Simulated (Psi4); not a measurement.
# UHF/aug-pcseg-0 (sweep point 1) run of TiH3 (SMILES [H][Ti]([H])[H])

Aim: the vertical doublet–quartet gap of TiH3 at UHF/aug-pcseg-0 (sweep point 1), from 2 runs. 

The calculation is run with Psi4 1.11.

### 1 The structure to begin with

TiH3: 4 atoms, total charge 0, spin state doublet. As SMILES, `[H][Ti]([H])[H]`. Geometry: a GFN2-xTB relaxation, a rough one for these elements and not checked as a minimum.

Bond lengths: Ti1–H2 1.695 Å, Ti1–H3 1.695 Å, Ti1–H4 1.695 Å. Angles: H2–Ti1–H3 120.0°, H2–Ti1–H4 120.0°, H3–Ti1–H4 120.0°.

### 2 The energy at UHF/aug-pcseg-0 (sweep point 1)

h3ti.in

```
memory 1.6 GB

molecule mol {
  0 2
  Ti    -0.000130     0.000070     0.000140
  H      1.694600    -0.027980     0.012960
  H     -0.823130     1.481870    -0.017560
  H     -0.871350    -1.453960     0.004460
  symmetry c1
}

set {
  basis     aug-pcseg-0
  reference uhf
  puream    true
  scf_type  pk
  maxiter   150
}

energy('scf')
```

On the command line:

```sh
$ psi4 -i h3ti.in -o h3ti.out -n 1
```

h3ti.out:

```text
[...]
  Running in c1 symmetry.
[...]
  Nuclear repulsion =   21.145131886059932
[...]
  Multiplicity = 2
[...]
  Nalpha       = 13
  Nbeta        = 12
[...]
    Number of basis functions: 42
[...]
   @UHF iter   1:  -848.26618072117049   -7.82562e-01   5.39493e-03 ADIIS/DIIS
[...]
   @UHF iter  11:  -848.31988304542301   -1.50031e-08   9.41973e-07 DIIS
[...]
   @S^2 Observed:                7.645130695E-01
[...]
    Orbital Energies [Eh]
    ---------------------
    Alpha Occupied:
       1A   -183.595112     2A    -21.502410     3A    -18.149363
       4A    -18.149024     5A    -18.147089     6A     -2.980850
       7A     -1.849853     8A     -1.845922     9A     -1.806636
      10A     -0.506754    11A     -0.453653    12A     -0.416223
      13A     -0.411813
    Alpha Virtual:
      14A      0.015760    15A      0.029334    16A      0.038635
      17A      0.044631    18A      0.053042    19A      0.066319
      20A      0.101276    21A      0.101874    22A      0.111611
      23A      0.148123    24A      0.150059    25A      0.159363
[...]
  @UHF Final Energy:  -848.31988304542301
   => Energetics <=
    Nuclear Repulsion Energy =             21.1451318860599322
    One-Electron Energy =               -1200.2326870248684827
    Two-Electron Energy =                 330.7676720933855563
    Total Energy =                       -848.3198830454230119
  UHF NO Occupations:
  HONO-2 :   11  A 1.9972590
  HONO-1 :   12  A 1.9961162
[...]
 Multipole Moments:
 ------------------------------------------------------------------------------------
     Multipole            Electronic (a.u.)      Nuclear  (a.u.)        Total (a.u.)
 ------------------------------------------------------------------------------------
 L = 1.  Multiply by 2.5417464519 to convert [e a0] to [Debye]
 Dipole X            :          0.0669776            0.0004874            0.0674649
 Dipole Y            :         -0.0354788           -0.0002676           -0.0357463
 Dipole Z            :          0.0018919           -0.0005351            0.0013567
 Magnitude           :                                                    0.0763620
[...]
```

Run time: 0.9 s. Hardware: 1 thread of AMD EPYC 9R45 (Zen 5), shared host; peak memory 0.2 GiB.

### 3 The quartet

job.dat

```
memory 1.6 GB

molecule molecule1 {
  0 4
  Ti    -0.000130     0.000070     0.000140
  H      1.694600    -0.027980     0.012960
  H     -0.823130     1.481870    -0.017560
  H     -0.871350    -1.453960     0.004460
  symmetry c1
}

set globals {
  reference uhf
  puream    true
  scf_type  pk
  maxiter   150
}

e_tot, wfn = energy("hf/aug-pcseg-0", return_wfn=True)
```

On the command line:

```sh
$ psi4 -i job.dat -o job.out -n 1
```

job.out:

```text
[...]
  Running in c1 symmetry.
[...]
  Nuclear repulsion =   21.145131886059932
[...]
  Multiplicity = 4
[...]
  Nalpha       = 14
  Nbeta        = 11
[...]
    Number of basis functions: 42
[...]
   @UHF iter   1:  -848.17743375493114   -6.93815e-01   3.94229e-03 ADIIS/DIIS
[...]
   @UHF iter  15:  -848.23293542638521   -3.11505e-08   8.69876e-07 DIIS
[...]
   @S^2 Observed:                3.760115835E+00
[...]
    Orbital Energies [Eh]
    ---------------------
    Alpha Occupied:
       1A   -183.402791     2A    -21.312248     3A    -17.959990
       4A    -17.959068     5A    -17.956460     6A     -2.868027
       7A     -1.756916     8A     -1.739792     9A     -1.722504
      10A     -0.674724    11A     -0.392329    12A     -0.388619
      13A     -0.379445    14A     -0.360545
    Alpha Virtual:
      15A      0.015757    16A      0.034025    17A      0.045733
      18A      0.059867    19A      0.075059    20A      0.091558
      21A      0.115981    22A      0.127914    23A      0.163372
      24A      0.166073    25A      0.173482    26A      0.180417
[...]
  @UHF Final Energy:  -848.23293542638521
   => Energetics <=
    Nuclear Repulsion Energy =             21.1451318860599322
    One-Electron Energy =               -1203.2287328393881580
    Two-Electron Energy =                 333.8506655269429189
    Total Energy =                       -848.2329354263852110
  UHF NO Occupations:
  HONO-2 :   12  A 1.0000000
  HONO-1 :   13  A 1.0000000
[...]
 Multipole Moments:
 ------------------------------------------------------------------------------------
     Multipole            Electronic (a.u.)      Nuclear  (a.u.)        Total (a.u.)
 ------------------------------------------------------------------------------------
 L = 1.  Multiply by 2.5417464519 to convert [e a0] to [Debye]
 Dipole X            :         -0.9976216            0.0004874           -0.9971342
 Dipole Y            :          1.7949081           -0.0002676            1.7946406
 Dipole Z            :         -0.0198401           -0.0005351           -0.0203753
 Magnitude           :                                                    2.0531504
[...]
```

It took 0.88 s on 1 thread of AMD EPYC 9R45 (Zen 5), shared host; peak memory 0.2 GiB.

### 4 What came out

Level: UHF/aug-pcseg-0 (sweep point 1).

| quantity | value |
| --- | --- |
| doublet: total energy | -848.31988 Eh |
| doublet: dipole moment | 0.19 D |
| doublet: HOMO energy (highest over α and β) | -11.10 eV |
| doublet: LUMO energy (lowest over α and β) | 0.43 eV |
| doublet: ⟨S²⟩ | 0.765 |
| quartet: total energy | -848.23294 Eh |
| quartet: dipole moment | 5.22 D |
| quartet: HOMO energy (highest over α and β) | -9.21 eV |
| quartet: LUMO energy (lowest over α and β) | -2.02 eV |
| quartet: ⟨S²⟩ | 3.760 |
| vertical energy of the quartet above the doublet | 2.366 eV |

What this shows: At this shape the quartet lies 2.37 eV (228 kJ/mol) above the doublet.
